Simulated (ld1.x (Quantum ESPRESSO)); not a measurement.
# Cr: an input that ld1.x accepts and what odd changes do to it

A potential is built and tested first. Its input is then changed in one place at a time, on purpose and often against sense, to learn how the program reacts.

Program: ld1.x (Quantum ESPRESSO) 7.5. Reference atom: LDA (PZ), scalar-relativistic, spherical and spin-unpolarised. All values are calculated.

10 further runs of the same task are left out: 9 that didn't finish, 1 set aside as unsound or not needed.

**1. Starting point**

Typed settings, in words:

```
element                 : chromium (Cr, Z = 24)
type                    : PAW
frozen core             : [Ne]
valence charge          : 14
reference configuration : 3s2 3p6 3d5 4s1 4p0
partial waves           : 3s (bound): rcut 1.60, rcutus 1.90 bohr; 4s (bound): rcut 1.60, rcutus 1.90 bohr; 3p (bound): rcut 1.35, rcutus 1.40 bohr; 4p (bound, empty): rcut 1.35, rcutus 1.40 bohr; 3d (bound): rcut 1.55, rcutus 1.90 bohr; 3d channel at 1.45 Ry: rcut 1.55, rcutus 1.90 bohr
local potential         : all-electron potential smoothed inside 1.50 bohr (lloc = -1)
core correction         : a·sin(br)/r model core, default radius (core density twice the valence density)
augmentation charge     : PSQ, inside the norm-conserving radii
```

The nodes and maxima of the atom's own shells, from an earlier all-electron run, set the scale for the radii.

All-electron outer shells of the reference configuration (LDA (PZ), scalar-relativistic, ld1.x):

| shell | level (eV) | outermost node (bohr) | outermost maximum (bohr) |
| --- | --- | --- | --- |
| 2s | -665.48 | 0.09 | 0.24 |
| 2p | -560.31 | – | 0.20 |
| 3s | -73.56 | 0.36 | 0.78 |
| 3p | -45.35 | 0.33 | 0.80 |
| 4s | -4.20 | 1.12 | 2.74 |
| 3d | -3.13 | – | 0.84 |
| 4p | -1.08 | 1.25 | 3.85 |

**2. The input that generates**

Cr.in reads:

```
 &input
   title='Cr', zed=24., rel=1, dft='PZ', iswitch=3,
   config='[Ar] 3d5 4s1 4p0',
   nld=3, rlderiv=2.05, eminld=-7.0, emaxld=5.0, deld=0.02
 /
 &inputp
   pseudotype=3, lpaw=.true., tm=.true., lloc=-1, rcloc=1.50,
   nlcc=.true.,
   which_augfun='PSQ', rmatch_augfun_nc=.true.,
   file_pseudopw='Cr.UPF', file_wfcaegen='ae.wfc', file_wfcncgen='nc.wfc', file_beta='beta', file_chi='chi', file_wfcusgen='us.wfc'
 /
6
3S  1  0   2.00   0.00  1.60  1.90  0.0
4S  2  0   1.00   0.00  1.60  1.90  0.0
3P  2  1   6.00   0.00  1.35  1.40  0.0
4P  3  1   0.00   0.00  1.35  1.40  0.0
3D  3  2   5.00   0.00  1.55  1.90  0.0
3D  3  2   0.00   1.45  1.55  1.90  0.0
 &test
   configts(1)='3s2 3p6 3d5 4s1 4p0'
 /
```

Launch:

```bash
$ ld1.x < Cr.in > Cr.out
```

What the program wrote to Cr.out (without the banner and most projector matrices):

```text
     Program LD1 v.7.5
     --------------------------- All-electron run ----------------------------

     Cr
     scalar relativistic calculation

     atomic number is 24.00
     dft =PZ   lsd =0 sic =0 latt =0  beta=0.20 tr2=1.0E-14
     Exchange-correlation= PZ
                           (   1   1   0   0   0   0   0)
     mesh =1183 r(mesh) =  99.18097 a.u. xmin = -7.00 dx = 0.01250
     1 Ry =  13.60569312 eV, c = 137.03599908

     n l     nl                  e(Ry)          e(Ha)          e(eV)
     1 0     1S 1( 2.00)      -431.1969      -215.5985     -5866.7332
     2 0     2S 1( 2.00)       -48.9119       -24.4560      -665.4807
     2 1     2P 1( 6.00)       -41.1822       -20.5911      -560.3124
     3 0     3S 1( 2.00)        -5.4065        -2.7033       -73.5597
     3 1     3P 1( 6.00)        -3.3330        -1.6665       -45.3484
     3 2     3D 1( 5.00)        -0.2301        -0.1151        -3.1307
     4 0     4S 1( 1.00)        -0.3086        -0.1543        -4.1985
     4 1     4P 1( 0.00)        -0.0795        -0.0398        -1.0823

     final scf error:  9.3E-15 reached in  26 iterations

     Etot =   -2096.955018 Ry,   -1048.477509 Ha,  -28530.526465 eV

     Ekin =    2117.105791 Ry,    1058.552896 Ha,   28804.691704 eV
     Encl =   -5008.495059 Ry,   -2504.247529 Ha,  -68144.046779 eV
     Eh   =     887.467099 Ry,     443.733550 Ha,   12074.605009 eV
     Exc  =     -93.032849 Ry,     -46.516425 Ha,   -1265.776399 eV

     normalization and overlap integrals

     s(1S/1S) =  1.000000  <r> =   0.0637  <r2> =    0.0055  r(max) =   0.0417
     s(2S/2S) =  1.000000  <r> =   0.2939  <r2> =    0.1021  r(max) =   0.2428
     s(2P/2P) =  1.000000  <r> =   0.2602  <r2> =    0.0834  r(max) =   0.1988
     s(3S/3S) =  1.000000  <r> =   0.9036  <r2> =    0.9446  r(max) =   0.7764
     s(3P/3P) =  1.000000  <r> =   0.9672  <r2> =    1.1077  r(max) =   0.7961
     s(3D/3D) =  1.000000  <r> =   1.5117  <r2> =    3.2908  r(max) =   0.8369
     s(4S/4S) =  1.000000  <r> =   3.3938  <r2> =   13.4272  r(max) =   2.7441
     s(4P/4P) =  1.000000  <r> =   5.0376  <r2> =   30.4238  r(max) =   3.8457

     ------------------------ End of All-electron run ------------------------

     --------------------- Generating PAW atomic setup --------------------

      Generating local potential from pseudized AE potential:
      Matching radius rcloc =   1.5000

      Local pseudo, rcloc= 1.487 Estimated cut-off energy=    11.21 Ry

      Computing core charge for nlcc:

       r > 0.45 : true rho core
       r < 0.45 : rho core = a sin(br)/r    a=  33.91  b=   5.91

      Integrated core pseudo-charge :   3.43
      Wfc-us  3S rcutus= 1.910  Estimated cut-off energy=    15.64 Ry
      Wfc-us  4S rcutus= 1.910  Estimated cut-off energy=    32.30 Ry
      Wfc-us  3P rcutus= 1.415  Estimated cut-off energy=    41.25 Ry
      Wfc-us  4P rcutus= 1.415  Estimated cut-off energy=    72.68 Ry
      Wfc-us  3D rcutus= 1.910  Estimated cut-off energy=    31.62 Ry
      Wfc-us  3D rcutus= 1.910  Estimated cut-off energy=    57.88 Ry

     Required augmentation: PSQ   radius:    1.900000

     Q pseudized with Bessel functions
     Expected ecutrho=     191.5518 due to l1=  2   l2=  2

     Estimated PAW energy = -243.353043 Ryd

     The PAW screened D coefficients
    -1.29523     2.41985     0.00000     0.00000     0.00000     0.00000
     2.41985     1.72655     0.00000     0.00000     0.00000     0.00000
     0.00000     0.00000    -1.91745    -0.22749     0.00000     0.00000
     0.00000     0.00000    -0.22749    -0.06916     0.00000     0.00000
     0.00000     0.00000     0.00000     0.00000    -0.72646    -0.53753
     0.00000     0.00000     0.00000     0.00000    -0.53753    -2.49038

     The PAW descreened D coefficients (US)
     2.32374    -0.20012     0.00000     0.00000     0.00000     0.00000
    -0.20012    -2.01420     0.00000     0.00000     0.00000     0.00000
     0.00000     0.00000     0.03123    -0.31428     0.00000     0.00000
     0.00000     0.00000    -0.31428    -0.15956     0.00000     0.00000
     0.00000     0.00000     0.00000     0.00000     2.99433     1.66221
     0.00000     0.00000     0.00000     0.00000     1.66221    -7.05419

     ------------------- End of pseudopotential generation -------------------

     [... the all-electron block is printed once more ...]


     Computing logarithmic derivative in   2.04565
     Computing logarithmic derivative in   2.04565
     Computing the partial wave expansion
     R is outside the sphere for l=    0 j= 0.00
     R is outside the sphere for l=    0 j= 0.00
     R is outside the sphere for l=    1 j= 0.00
     R is outside the sphere for l=    1 j= 0.00
     R is outside the sphere for l=    2 j= 0.00
     R is outside the sphere for l=    2 j= 0.00

     ---------------------- Testing the pseudopotential ----------------------

     Cr
     scalar relativistic calculation

     atomic number is 24.00   valence charge is 14.00
     dft = SLA  PZ   NOGX NOGC   lsd =0 sic =0 latt =0  beta=0.20 tr2=1.0E-14
     mesh =1183 r(mesh) =  99.18097 xmin = -7.00 dx = 0.01250

     n l     nl             e AE (Ry)        e PS (Ry)    De AE-PS (Ry)
     1 0     3S   1( 2.00)       -5.40654       -5.40654        0.00000
     2 1     3P   1( 6.00)       -3.33304       -3.33305        0.00001
     3 2     3D   1( 5.00)       -0.23010       -0.23011        0.00001
     2 0     4S   1( 1.00)       -0.30859       -0.30859        0.00001
     3 1     4P   1( 0.00)       -0.07955       -0.07955        0.00001

     eps = 2.3E-15  iter =  6

     Etot =   -2096.955018 Ry,   -1048.477509 Ha,  -28530.526465 eV
     Etotps =  -243.353054 Ry,    -121.676527 Ha,   -3310.986979 eV

     Ekin =     200.541681 Ry,     100.270840 Ha,    2728.508568 eV
     Encl =    -498.138128 Ry,    -249.069064 Ha,   -6777.514499 eV
     Ehrt =     147.276253 Ry,      73.638126 Ha,    2003.795498 eV
     Ecxc =     -93.032860 Ry,     -46.516430 Ha,   -1265.776546 eV
     (Ecc =      -9.731887 Ry,      -4.865943 Ha,    -132.409062 eV)

     ---------------------- End of pseudopotential test ----------------------
```

Wall time 5.2 s (1 thread, shared host). (Generation and the later configuration tests together.)

All-electron and pseudo partial waves u(r) = r·R(r), from the program's wave files:

| r (bohr) | 4p AE | 4p PS | 3s AE | 3s PS |
| --- | --- | --- | --- | --- |
| 0.095 | 0.0745 | -0.0108 | -0.1111 | 0.1602 |
| 0.190 | 0.0866 | -0.0408 | -0.6172 | 0.3142 |
| 0.285 | 0.0293 | -0.0832 | -0.3977 | 0.4565 |
| 0.380 | -0.0447 | -0.1289 | 0.1058 | 0.5818 |
| 0.475 | -0.1059 | -0.1681 | 0.5839 | 0.6861 |
| 0.570 | -0.1444 | -0.1933 | 0.9215 | 0.7664 |
| 0.665 | -0.1600 | -0.2005 | 1.1075 | 0.8210 |
| 0.760 | -0.1567 | -0.1895 | 1.1709 | 0.8495 |
| 0.855 | -0.1394 | -0.1636 | 1.1490 | 0.8530 |
| 0.950 | -0.1125 | -0.1277 | 1.0747 | 0.8336 |
| 1.045 | -0.0795 | -0.0872 | 0.9728 | 0.7945 |
| 1.140 | -0.0431 | -0.0459 | 0.8602 | 0.7396 |
| 1.235 | -0.0053 | -0.0058 | 0.7476 | 0.6735 |
| 1.330 | 0.0328 | 0.0328 | 0.6412 | 0.6005 |
| 1.425 | 0.0702 | 0.0702 | 0.5445 | 0.5251 |
| 1.520 | 0.1062 | 0.1062 | 0.4586 | 0.4511 |
| 1.615 | 0.1405 | 0.1405 | 0.3838 | 0.3817 |
| 1.710 | 0.1730 | 0.1730 | 0.3195 | 0.3192 |
| 1.805 | 0.2034 | 0.2034 | 0.2648 | 0.2648 |
| 1.900 | 0.2317 | 0.2317 | 0.2187 | 0.2187 |
| 1.995 | 0.2580 | 0.2580 | 0.1801 | 0.1801 |
| 2.090 | 0.2823 | 0.2823 | 0.1479 | 0.1479 |
| 2.185 | 0.3046 | 0.3046 | 0.1212 | 0.1212 |
| 2.280 | 0.3251 | 0.3251 | 0.0992 | 0.0992 |
| 2.375 | 0.3437 | 0.3437 | 0.0810 | 0.0810 |
| 2.470 | 0.3606 | 0.3606 | 0.0661 | 0.0661 |

**3. Testing the new file in other configurations**

Cr.test.in reads:

```
 &input
   title='Cr', zed=24., rel=1, dft='PZ', iswitch=2,
   config='[Ar] 3d5 4s1 4p0'
 /
 &test
   file_pseudo='Cr.UPF', nconf=10,
   configts(1)='3s2 3p6 3d5 4s1 4p0',
   configts(2)='3s2 3p6 3d5 4s0 4p0',
   configts(3)='3s2 3p6 3d4 4s0 4p0',
   configts(4)='3s2 3p6 3d3 4s0 4p0',
   configts(5)='3s1 3p6 3d5 4s1 4p0',
   configts(6)='3s2 3p6 3d6 4s0 4p0',
   configts(7)='3s2 3p6 3d4 4s1 4p0',
   configts(8)='3s2 3p6 3d4 4s1 4p1',
   configts(9)='3s2 3p6 3d5 4s1 4p0', lsdts(9)=1,
   configts(10)='3s2 3p6 3d5 4s0 4p0', lsdts(10)=1
 /
```

Launch:

```bash
$ ld1.x < Cr.test.in > Cr.test.out
```

Cr.test.out, the pseudopotential blocks, each with the warnings that came before it:

```text
     ---------------------- Testing the pseudopotential ----------------------

     Cr
     scalar relativistic calculation

     atomic number is 24.00   valence charge is 14.00
     dft =SLA  PZ   NOGX NOGC   lsd =0 sic =0 latt =0  beta=0.20 tr2=1.0E-14
     mesh =1183 r(mesh) =  99.18097 xmin = -7.00 dx = 0.01250

     n l     nl             e AE (Ry)        e PS (Ry)    De AE-PS (Ry)
     1 0     3S   1( 2.00)       -5.40654       -5.40654        0.00000
     2 1     3P   1( 6.00)       -3.33304       -3.33305        0.00001
     3 2     3D   1( 5.00)       -0.23010       -0.23011        0.00001
     2 0     4S   1( 1.00)       -0.30859       -0.30859        0.00001
     3 1     4P   1( 0.00)       -0.07955       -0.07955        0.00001

     eps = 2.3E-15  iter =  6

     Etot =   -2096.955018 Ry,   -1048.477509 Ha,  -28530.526465 eV
     Etotps =  -243.353054 Ry,    -121.676527 Ha,   -3310.986979 eV

     Ekin =     200.541681 Ry,     100.270840 Ha,    2728.508568 eV
     Encl =    -498.138128 Ry,    -249.069064 Ha,   -6777.514499 eV
     Ehrt =     147.276253 Ry,      73.638126 Ha,    2003.795498 eV
     Ecxc =     -93.032860 Ry,     -46.516430 Ha,   -1265.776546 eV
     (Ecc =      -9.731887 Ry,      -4.865943 Ha,    -132.409062 eV)

     ---------------------- End of pseudopotential test ----------------------

     ---------------------- Testing the pseudopotential ----------------------

     Cr
     [...]
     n l     nl             e AE (Ry)        e PS (Ry)    De AE-PS (Ry)
     1 0     3S   1( 2.00)       -5.92655       -5.92664        0.00009
     2 1     3P   1( 6.00)       -3.85563       -3.85572        0.00009
     3 2     3D   1( 5.00)       -0.74693       -0.74695        0.00002
     2 0     4S   1( 0.00)       -0.74880       -0.74883        0.00004
     3 1     4P   1( 0.00)       -0.44851       -0.44852        0.00001

     eps = 6.2E-15  iter =  9

     Etot =   -2096.430209 Ry,   -1048.215105 Ha,  -28523.386080 eV
     Etotps =  -242.828170 Ry,    -121.414085 Ha,   -3303.845557 eV
     dEtot_ae =       0.524809 Ry
     dEtot_ps =       0.524885 Ry,   Delta E=      -0.000076 Ry

     [...]
     ---------------------- End of pseudopotential test ----------------------

     BEWARE! Errors in PS-KS equations
     Warning: n=1, l=0 expected 0 nodes, found 1
     Warning: n=2, l=0 expected 1 nodes, found 4
     Warning: n=2, l=1 expected 0 nodes, found 1
     ---------------------- Testing the pseudopotential ----------------------

     Cr
     [...]
     n l     nl             e AE (Ry)        e PS (Ry)    De AE-PS (Ry)
     1 0     3S   1( 2.00)       -6.96656      -11.26411        4.29755  !
     2 1     3P   1( 6.00)       -4.88315       -6.06925        1.18610  !
     3 2     3D   1( 4.00)       -1.70088       -3.82589        2.12501  !
     2 0     4S   1( 0.00)       -1.37919       -1.37919        0.00000
     3 1     4P   1( 0.00)       -0.98866       -0.98866        0.00000

     eps = 6.8E-17  iter = 37

     Etot =   -2095.229013 Ry,   -1047.614506 Ha,  -28507.042973 eV
     Etotps =  -143.334376 Ry,     -71.667188 Ha,   -1950.163537 eV
     dEtot_ae =       1.726005 Ry
     dEtot_ps =     100.018678 Ry,   Delta E=     -98.292673 Ry

     [...]
     ---------------------- End of pseudopotential test ----------------------

     BEWARE! Errors in PS-KS equations
     ---------------------- Testing the pseudopotential ----------------------

     Cr
     [...]
     n l     nl             e AE (Ry)        e PS (Ry)    De AE-PS (Ry)
     1 0     3S   1( 2.00)       -8.25534      -10.25155        1.99620  !
     2 1     3P   1( 6.00)       -6.15181       -2.07078       -4.08103  !
     3 2     3D   1( 3.00)       -2.89523       -4.74174        1.84652  !
     2 0     4S   1( 0.00)       -2.12846       -2.12846        0.00000
     3 1     4P   1( 0.00)       -1.65555       -1.65555        0.00000

     eps = 4.2E-16  iter = 22

     Etot =   -2092.948657 Ry,   -1046.474329 Ha,  -28476.017156 eV
     Etotps =  -116.240098 Ry,     -58.120049 Ha,   -1581.527104 eV
     dEtot_ae =       4.006360 Ry
     dEtot_ps =     127.112956 Ry,   Delta E=    -123.106596 Ry

     [...]
     ---------------------- End of pseudopotential test ----------------------

     BEWARE! Errors in PS-KS equations
     ---------------------- Testing the pseudopotential ----------------------

     Cr
     [...]
     n l     nl             e AE (Ry)        e PS (Ry)    De AE-PS (Ry)
     1 0     3S   1( 1.00)       -6.39749       -7.55529        1.15780  !
     2 1     3P   1( 6.00)       -4.30901       -5.55736        1.24834  !
     3 2     3D   1( 5.00)       -1.11720       -2.28237        1.16517  !
     2 0     4S   1( 1.00)       -0.87006       -1.57973        0.70967  !
     3 1     4P   1( 0.00)       -0.53622       -0.45591       -0.08031  !

     eps = 3.3E-15  iter = 28

     Etot =   -2091.084490 Ry,   -1045.542245 Ha,  -28450.653859 eV
     Etotps =  -238.020457 Ry,    -119.010229 Ha,   -3238.433301 eV
     dEtot_ae =       5.870528 Ry
     dEtot_ps =       5.332597 Ry,   Delta E=       0.537931 Ry

     [...]
     ---------------------- End of pseudopotential test ----------------------

     BEWARE! Errors in PS-KS equations
     ---------------------- Testing the pseudopotential ----------------------

     Cr
     [...]
     n l     nl             e AE (Ry)        e PS (Ry)    De AE-PS (Ry)
     1 0     3S   1( 2.00)       -5.24064       -6.41486        1.17423  !
     2 1     3P   1( 6.00)       -3.17306       -3.38772        0.21466  !
     3 2     3D   1( 6.00)       -0.11077       -0.00409       -0.10668  !
     2 0     4S   1( 0.00)       -0.27508       -0.27508        0.00000
     3 1     4P   1( 0.00)       -0.06862       -0.06862        0.00000

     eps = 6.0E-16  iter = 31

     Etot =   -2096.828252 Ry,   -1048.414126 Ha,  -28528.801727 eV
     Etotps =  -102.267681 Ry,     -51.133840 Ha,   -1391.422684 eV
     dEtot_ae =       0.126766 Ry
     dEtot_ps =     141.085373 Ry,   Delta E=    -140.958608 Ry

     [...]
     ---------------------- End of pseudopotential test ----------------------

     BEWARE! Errors in PS-KS equations
     ---------------------- Testing the pseudopotential ----------------------

     Cr
     [...]
     n l     nl             e AE (Ry)        e PS (Ry)    De AE-PS (Ry)
     1 0     3S   1( 2.00)       -6.28527       -5.82744       -0.45783  !
     2 1     3P   1( 6.00)       -4.20211       -3.06934       -1.13278  !
     3 2     3D   1( 4.00)       -1.03630       -1.10944        0.07314  !
     2 0     4S   1( 1.00)       -0.85878       -0.33188       -0.52690  !
     3 1     4P   1( 0.00)       -0.53074       -0.53074        0.00000

     eps = 8.2E-15  iter = 16

     Etot =   -2096.348518 Ry,   -1048.174259 Ha,  -28522.274608 eV
     Etotps =  -103.927620 Ry,     -51.963810 Ha,   -1414.007306 eV
     dEtot_ae =       0.606500 Ry
     dEtot_ps =     139.425434 Ry,   Delta E=    -138.818934 Ry

     [...]
     ---------------------- End of pseudopotential test ----------------------

     BEWARE! Errors in PS-KS equations
     ---------------------- Testing the pseudopotential ----------------------

     Cr
     [...]
     n l     nl             e AE (Ry)        e PS (Ry)    De AE-PS (Ry)
     1 0     3S   1( 2.00)       -5.80892       -5.35623       -0.45269  !
     2 1     3P   1( 6.00)       -3.72531       -2.56194       -1.16336  !
     3 2     3D   1( 4.00)       -0.56318       -0.63190        0.06872  !
     2 0     4S   1( 1.00)       -0.44106       -0.06159       -0.37948  !
     3 1     4P   1( 1.00)       -0.16360       -0.01970       -0.14390  !

     eps = 1.0E-16  iter = 18

     Etot =   -2096.689536 Ry,   -1048.344768 Ha,  -28526.914408 eV
     Etotps =   -97.780075 Ry,     -48.890037 Ha,   -1330.365693 eV
     dEtot_ae =       0.265481 Ry
     dEtot_ps =     145.572979 Ry,   Delta E=    -145.307498 Ry

     [...]
     ---------------------- End of pseudopotential test ----------------------

     ---------------------- Testing the pseudopotential ----------------------

     Cr
     [...]
     n l     nl             e AE (Ry)        e PS (Ry)    De AE-PS (Ry)
     1 0     3S   1( 1.00)       -5.46263       -5.46276        0.00014
     2 1     3P   1( 3.00)       -3.38889       -3.38900        0.00011
     3 2     3D   1( 5.00)       -0.28428       -0.28421       -0.00007
     2 0     4S   1( 1.00)       -0.34128       -0.34129        0.00001
     3 1     4P   1( 0.00)       -0.09581       -0.09580       -0.00001
     1 0     3S   2( 1.00)       -5.16336       -5.16361        0.00025
     2 1     3P   2( 3.00)       -3.09374       -3.09392        0.00018
     3 2     3D   2( 0.00)       -0.01737       -0.01753        0.00016
     2 0     4S   2( 0.00)       -0.17615       -0.17617        0.00003
     3 1     4P   2( 0.00)       -0.01194       -0.01198        0.00004

     eps = 2.6E-15  iter = 12

     Etot =   -2097.316373 Ry,   -1048.658186 Ha,  -28535.442951 eV
     Etotps =  -243.714108 Ry,    -121.857054 Ha,   -3315.899361 eV
     dEtot_ae =      -0.361355 Ry
     dEtot_ps =      -0.361053 Ry,   Delta E=      -0.000302 Ry

     [...]
     ---------------------- End of pseudopotential test ----------------------

     ---------------------- Testing the pseudopotential ----------------------

     Cr
     [...]
     n l     nl             e AE (Ry)        e PS (Ry)    De AE-PS (Ry)
     1 0     3S   1( 1.00)       -6.00051       -6.00083        0.00032
     2 1     3P   1( 3.00)       -3.92903       -3.92930        0.00027
     3 2     3D   1( 5.00)       -0.81508       -0.81509        0.00002
     2 0     4S   1( 0.00)       -0.78081       -0.78094        0.00013
     3 1     4P   1( 0.00)       -0.46685       -0.46689        0.00003
     1 0     3S   2( 1.00)       -5.69465       -5.69511        0.00046
     2 1     3P   2( 3.00)       -3.62875       -3.62916        0.00041
     3 2     3D   2( 0.00)       -0.54911       -0.54939        0.00027
     2 0     4S   2( 0.00)       -0.64422       -0.64432        0.00009
     3 1     4P   2( 0.00)       -0.37645       -0.37646        0.00001

     eps = 8.7E-15  iter = 10

     Etot =   -2096.757680 Ry,   -1048.378840 Ha,  -28527.841550 eV
     Etotps =  -243.155284 Ry,    -121.577642 Ha,   -3308.296174 eV
     dEtot_ae =       0.197338 Ry
     dEtot_ps =       0.197771 Ry,   Delta E=      -0.000433 Ry

     [...]
     ---------------------- End of pseudopotential test ----------------------
```

6 tests gave no usable energy difference (3s2 3p6 3d4 4s0 4p0; 3s2 3p6 3d3 4s0 4p0; 3s1 3p6 3d5 4s1 4p0; 3s2 3p6 3d6 4s0 4p0; others).

Energies count from the reference configuration 3s2 3p6 3d5 4s1 4p0; the error is all-electron less pseudo. Spin-polarised rows fill open shells by Hund's rule and count from the unpolarised reference.

| valence configuration | charge | ΔE all-electron (eV) | error AE − PS (meV) |
| --- | --- | --- | --- |
| 3s2 3p6 3d5 4s0 4p0 | +1 | 7.140 | -1.0 |
| 3s2 3p6 3d5 4s1 4p0 (spin-polarised) | 0 | -4.916 | -4.1 |
| 3s2 3p6 3d5 4s0 4p0 (spin-polarised) | +1 | 2.685 | -5.9 |

(Continued in part 2 of 2.)
